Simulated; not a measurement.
# HF on a two-dimensional sheet of GaSb of the honeycomb type: a line through an energy map, part 2 of 3

Aim: follow the energy of HF on a two-dimensional sheet of GaSb of the honeycomb type (2 atoms of substrate and one adsorbate in a 1 × 1 cell) along one coordinate, height of the HF axis above the plane of Ga1, with the other held at distance F3-H4 = 1.077 Å.

DFT PBE+D3(BJ), scalar-relativistic, plane waves, PAW. The steps go on from the part before.

### Step 7. Grid point (1.077 Å, 3.00 Å)

input.yaml reads:

```yaml
crystal:
  lattice:
    - [4.3491655207, 0.0, 0.0]
    - [-2.1745827604, 3.7664878262, 0.0]
    - [0.0, 0.0, 18.7051453226]
  atoms:
    - { symbol: Ga, position: [0.3333333333, 0.6666666667, 0.2515428371] }
    - { symbol: Sb, position: [0.6666666667, 0.3333333333, 0.2138449037] }
    - { symbol: F, position: [0.14297139, 0.5714862651, 0.4119265149] }
    - { symbol: H, position: [-0.14297139, 0.4285137349, 0.4119265149] }
basis:
  ecutwfc: 420
kpoints:
  mp_grid: { grid: [6, 6, 1] }
hamiltonian:
  xc: pbe
  pseudopotentials: { kind: paw, paw: { folder: soft_1 } }
  dispersion: d3bj
scf:
  occupations: { method: gaussian, width: 0.05 }
output:
  forces: true
  eigenvalues: true
efield:
  axis: 3
  dipole_correction: true
  ramp_width: 0.04
```

Started as:

```sh
$ dft run input.yaml --threads 1 --pin off --max-ram 3072MiB --backend cpu --events-out ev --progress --plain --runs-dir out
```

What it wrote:

```text
Warning: the atoms were moved onto the symmetric positions of the space group found under crystal.symmetry.tolerance 1.0e-5 (fractional; no operation is sought that the atoms, as they stand in a round, miss by more than twice it, and no atom is moved by as much as it), and the run uses the moved positions. Before a round's move an operation carried an atom to 4.96e-6 Å from where it should land, the largest such distance. Atom 2 (counting from 0) moved farthest, by 2.48e-6 Å; the longest move in fractions of the cell, of whichever atom, is 0.05 of the tolerance, in 1 round. To run the atoms as typed, lower crystal.symmetry.tolerance until the operations that they miss are no longer found, or set crystal.symmetry.detect: false (a key that needs symmetry detection or time reversal refuses this as the deck is read). The positions used, in the order of the run's atom list: position: [0.3333333333, 0.6666666666500001, 0.2515428371]; position: [0.6666666667, 0.33333333335, 0.2138449037]; position: [0.14297139, 0.571485695, 0.4119265149]; position: [-0.14297139, 0.42851430499999993, 0.4119265149]; The lattice was moved too: crystal.lattice keeps the space group found at crystal.symmetry.tolerance 1.0e-5 only nearly: the operation that it misses by the most changes a squared length by the fraction 8.48e-12. The run uses the lattice that is a stretch of the typed one, with no rotation, onto the one that keeps every operation to a double's rounding (on a very oblique basis the stretch itself rounds by more); the deck's lattice vector that moved farthest moved by 9.22e-12 Å. To run the lattice as typed, set crystal.symmetry.detect: false, as for the atoms. crystal.lattice made exact, in Å and degrees: [[4.349165520692014, 4.6106902111795796e-12, 0.0], [-2.174582760392014, 3.7664878262046106, 0.0], [0.0, 0.0, 18.7051453226]]. Pasted over the deck's crystal.lattice, beside positions in fractional coordinates, it runs the same cell (given as lengths and angles, that cell in the form's own orientation, a rigid turn of the misfit's size from the one run here, for which a checkpoint.post_process_only pass over this run's state can be refused: where this run relaxes nothing, give such a pass this deck's own crystal.lattice, as typed; behind a relaxation, as crystal.lattice, the state's own cell, identity.cell in its checkpoint.json), and a matrix so pasted ends this notice, except on a very skew basis of the lattice, where the rounding of the pasted numbers themselves can read as a misfit: the cell is then moved again, and that move is told again. The lattice as run is in this notice's lattice.as_run_ang field (Run.prep()["deck_notices"] in Python, the deck_notice line of an events file, deck_notices of dft run --dry-run=json, or deck_notices in record.json in the deck's checkpoint.write directory).
Warning: RAYON_NUM_THREADS=1 ignored (pool sized by the plan → 1); use --threads N
Engine: dft, aarch64-unknown-linux-gnu
Pseudopotentials: kind: paw
Pseudopotential: Ga, paw, valence charge 13, recommended cutoff 420 eV (normal), <dir>
Pseudopotential: Sb, paw, valence charge 15, recommended cutoff 420 eV (normal), <dir>
Pseudopotential: F, paw, valence charge 7, recommended cutoff 420 eV (normal), <dir>
Pseudopotential: H, paw, valence charge 1, recommended cutoff 420 eV (normal), <dir>
Functional definition: PBE
  parameter kappa = 0.804
  parameter beta = 0.06672455060314922
  exchange = pbe_x(kappa = kappa, mu = beta*pi^2/3)
  correlation = pbe_c(beta = beta)
Crystal: 4 atoms, lattice volume = 306.410 Å³
Basis set: ecut = 420 eV, 6021 PW (Γ), exchange–correlation on 60×60×256 points (8 copies of the dense FFT grid, shifted against one another)
Bands: 22, of which v1, the nominal top of the filled ones, is band 18 counted from 1 (17 counted from 0)
Symmetry: 2 space group operations
Space group: Cm (ITA 8), of the structure as read, at distance tolerance 6.7e-5 Å
k-points: 13 of 36 (time reversal used)
Non-local potential: Ga, projectors of the file, l = 0: 2, l = 1: 2, l = 2: 3, l = 3: 1
Non-local potential: Sb, projectors of the file, l = 0: 2, l = 1: 2, l = 2: 2, l = 3: 1
Non-local potential: F, projectors of the file, l = 0: 2, l = 1: 2, l = 2: 1
Non-local potential: H, projectors of the file, l = 0: 2, l = 1: 1
PAW form: soft (Blöchl's): semilocal exchange-correlation on the pseudo side does not see the compensation charge
PAW one-centre angular grid: Ga, 590 points (default); XC on 64 Gauss nodes
PAW one-centre angular grid: Sb, 590 points (default); XC on 64 Gauss nodes
PAW one-centre angular grid: F, 110 points (default); XC on 64 Gauss nodes
PAW one-centre angular grid: H, 110 points (default); XC on 64 Gauss nodes
Initial wavefunctions: pseudopotential atomic-orbital guess
Functional: x = pbe(κ = 0.804, μ = 0.2195149727645171), c = pbe(β = 0.06672455060314922)
SCF iter   1: F=—  HF=-11092.197975 eV  |F-HF|=—  |Δ(HF+E_count)|=         —  Δρ=3.11e-2  dr2=2.69e0  ethr=3.10e-3  p=0.000 e·Å  D=2.46e-7 V/Å  ΔV_dip=-0.00 eV  dr2_dipole=1.55e-2  V_vac-E_F(+/−)=5.47/5.47 eV  ⟨swp⟩=7.4  Hψ=1639  notcnv=0
efield: sawtooth ramp at fractional position 0.7929 (placed from the atoms, in the widest stretch of the axis that holds none; the zero of the levels goes with the place), width 0.0400; the density the first Hamiltonian is built on has a dipole p = 0.000 e·Å; the dipole correction subtracts the counter field D = 2.46e-7 V/Å, which shifts the + side's vacuum level by -0.00 eV against the − side's; the planar-averaged density in the ramp window peaks in size at 3.5e-6 e/Å³
preconditioner: auto → Resta (q_TF=auto, 1.909 Å⁻¹)  ε∞=1.7  [insulator: Δε(μ)=0.907 eV  Ē_g=12.571 eV  σ=0.050 eV  W_gap=1.00  n_scr=40 (ndim 8)  ℏωp=10.4 eV  f_vac=0.641  D(μ)=0.00/eV (n_scr^D=0)  ε∞_Penn≈1.7  vacuum switching on, ρ_ref=1.1e-2 e/Å³]
SCF iter   2: F=—  HF=-11091.556883 eV  |F-HF|=—  |Δ(HF+E_count)|=   6.41e-1  Δρ=1.92e-2  dr2=4.65e-1  ethr=3.10e-3  p=0.074 e·Å  D=4.39e-2 V/Å  ΔV_dip=-0.82 eV  dr2_dipole=6.28e-3  V_vac-E_F(+/−)=4.50/5.32 eV  ⟨swp⟩=3.0  Hψ=660  notcnv=0
SCF iter   3: F=—  HF=-11091.466099 eV  |F-HF|=—  |Δ(HF+E_count)|=   9.08e-2  Δρ=7.11e-3  dr2=1.01e-1  ethr=1.29e-3  p=0.034 e·Å  D=2.03e-2 V/Å  ΔV_dip=-0.38 eV  dr2_dipole=1.48e-3  V_vac-E_F(+/−)=4.51/4.89 eV  ⟨swp⟩=3.0  Hψ=640  notcnv=0
SCF iter   4: F=—  HF=-11091.459056 eV  |F-HF|=—  |Δ(HF+E_count)|=   7.04e-3  Δρ=3.12e-3  dr2=4.14e-2  ethr=2.81e-4  p=0.071 e·Å  D=4.18e-2 V/Å  ΔV_dip=-0.78 eV  dr2_dipole=4.26e-3  V_vac-E_F(+/−)=4.16/4.94 eV  ⟨swp⟩=3.5  Hψ=406  notcnv=0
SCF iter   5: F=—  HF=-11091.451299 eV  |F-HF|=—  |Δ(HF+E_count)|=   7.76e-3  Δρ=7.12e-4  dr2=1.05e-3  ethr=1.15e-4  p=0.051 e·Å  D=3.03e-2 V/Å  ΔV_dip=-0.57 eV  dr2_dipole=1.20e-5  V_vac-E_F(+/−)=4.16/4.73 eV  ⟨swp⟩=2.9  Hψ=467  notcnv=0
SCF iter   6: F=—  HF=-11091.451529 eV  |F-HF|=—  |Δ(HF+E_count)|=   2.30e-4  Δρ=1.88e-4  dr2=7.91e-5  ethr=2.91e-6  p=0.051 e·Å  D=3.00e-2 V/Å  ΔV_dip=-0.56 eV  dr2_dipole=3.08e-7  V_vac-E_F(+/−)=4.14/4.70 eV  ⟨swp⟩=2.0  Hψ=433  notcnv=0
SCF iter   7: F=—  HF=-11091.451649 eV  |F-HF|=—  |Δ(HF+E_count)|=   1.20e-4  Δρ=4.27e-5  dr2=5.17e-6  ethr=2.20e-7  p=0.051 e·Å  D=3.00e-2 V/Å  ΔV_dip=-0.56 eV  dr2_dipole=1.10e-7  V_vac-E_F(+/−)=4.14/4.70 eV  ⟨swp⟩=2.0  Hψ=441  notcnv=0
SCF iter   8: F=—  HF=-11091.451652 eV  |F-HF|=—  |Δ(HF+E_count)|=   3.23e-6  Δρ=1.52e-5  dr2=6.10e-7  ethr=1.44e-8  p=0.051 e·Å  D=2.99e-2 V/Å  ΔV_dip=-0.56 eV  dr2_dipole=5.74e-12  V_vac-E_F(+/−)=4.14/4.70 eV  ⟨swp⟩=2.0  Hψ=442  notcnv=0
SCF iter   9: F=-11091.451653 eV  HF=-11091.451653 eV  |F-HF|=9.93e-8  |Δ(HF+E_count)|=   2.29e-7  Δρ=4.98e-6  dr2=7.98e-8  ethr=2.78e-10  p=0.051 e·Å  D=2.99e-2 V/Å  ΔV_dip=-0.56 eV  dr2_dipole=6.46e-13  V_vac-E_F(+/−)=4.14/4.70 eV  ⟨swp⟩=9.2  Hψ=1661  notcnv=0
SCF 1 converged in 9 iterations: F = -11091.451653 eV  dr2 = 7.98e-8
SCF converged after 9 iterations
Free energy (F): -11091.451653 eV
Harris-Foulkes:  -11091.451653 eV  (|F-HF|=9.93e-8)
Internal energy: -11091.451653 eV  (E = F + TS)
E sigma→0 (E₀):  -11091.451653 eV
Fermi energy:    -1.745149 eV
Dipole field:    D = 0.029946 V/Å  (p = 0.050708 e·Å, saw-weighted, corrected)
Work function:   Φ+ = 4.1421 eV   Φ− = 4.7022 eV
Levels:          The Fermi level and band energies are counted from a zero that moves with the ramp; work functions are not
--- Per-component energies (eV) ---
  E_band       = -622.327888
  E_kinetic    = 479.322190
  E_local      = -16532.148796  (includes V_loc(G=0)·N_el)
  E_nonlocal   = 382.236092
  E_hartree    = 8066.332551
  E_xc         = -244.656160
  E_vxc        = -252.245656  (∫ρ·V_xc dr)
  E_paw        = -6737.901257  (= ΣΔE_a)
  E_vpaw       = -832.992330  (= ΣTr[D̂ρ^β])
  E_aug_tail   = -0.000009  (compensation charges beyond the density's cutoff)
  E_efield     = 0.000759  (sawtooth field / dipole correction)
  E_vefield    = 0.836549  (∫n·V_field dr)
  E_ewald      = 3495.708400
  E_disp       = -0.345423  (pairwise vdW)
  E_smearing   = -0.000000  (= −TS)
  E_closure    = 0.000000  (closes the sum)
  Σ components = -11091.451653   (vs F -11091.451653, Δ=0.00e0)
--- Forces (eV/Å), atoms counted from 1 ---
  atom   1  Ga    -0.01507775    -0.00870514     0.11359906
  atom   2  Sb    -0.01029828    -0.00594571    -0.00163563
  atom   3  F     -3.86898433    -2.23375915     0.03274398
  atom   4  H      3.89430961     2.24838070    -0.14468310
  max |Σ_I F_I| component: 5.07e-5 eV/Å
--- Band table (eV; the first three rows and the last of 13) ---
  k-point 0: bands = ["-30.2156", "-30.2145", "-30.1689", "-30.1670", "-30.1665", "-26.9539", "-16.7724", "-16.7176", "-16.7165", "-16.6529", "-16.6520", "-12.1281", "-10.4930", "-7.3742", "-7.1726", "-4.6203", "-2.1964", "-2.1915", "-1.2993", "-0.4002", "1.6989", "2.0287"]
  k-point 1: bands = ["-30.2157", "-30.2136", "-30.1685", "-30.1672", "-30.1664", "-26.9524", "-16.7678", "-16.7213", "-16.7170", "-16.6547", "-16.6480", "-11.8828", "-10.5125", "-7.3672", "-7.2033", "-5.0858", "-3.5322", "-2.6363", "-0.1654", "0.0439", "1.6277", "2.2383"]
  k-point 2: bands = ["-30.2162", "-30.2115", "-30.1682", "-30.1675", "-30.1657", "-26.9495", "-16.7581", "-16.7294", "-16.7177", "-16.6597", "-16.6387", "-11.2199", "-10.5510", "-7.4076", "-7.2625", "-6.8090", "-3.2808", "-3.2333", "-0.3631", "0.3365", "0.9944", "3.1877"]
  k-point 12: bands = ["-30.2155", "-30.2115", "-30.1688", "-30.1669", "-30.1652", "-26.9463", "-16.7527", "-16.7333", "-16.7186", "-16.6631", "-16.6335", "-10.7476", "-10.5938", "-8.0099", "-7.2121", "-7.2004", "-3.5303", "-2.7976", "-0.8035", "0.1884", "1.4257", "3.8353"]
```

Wall time 11 s (1 thread of Arm Neoverse V1, shared host); peak memory 0.45 GiB.

Read from this run: gap on the mesh 0.89 eV; ionisation potential 4.59 eV (top face), 5.15 eV (bottom face); electron affinity 3.70 eV (top face), 4.26 eV (bottom face); dipole along +c 0.051 e·Å per cell.

(Continued in part 3 of 3.)
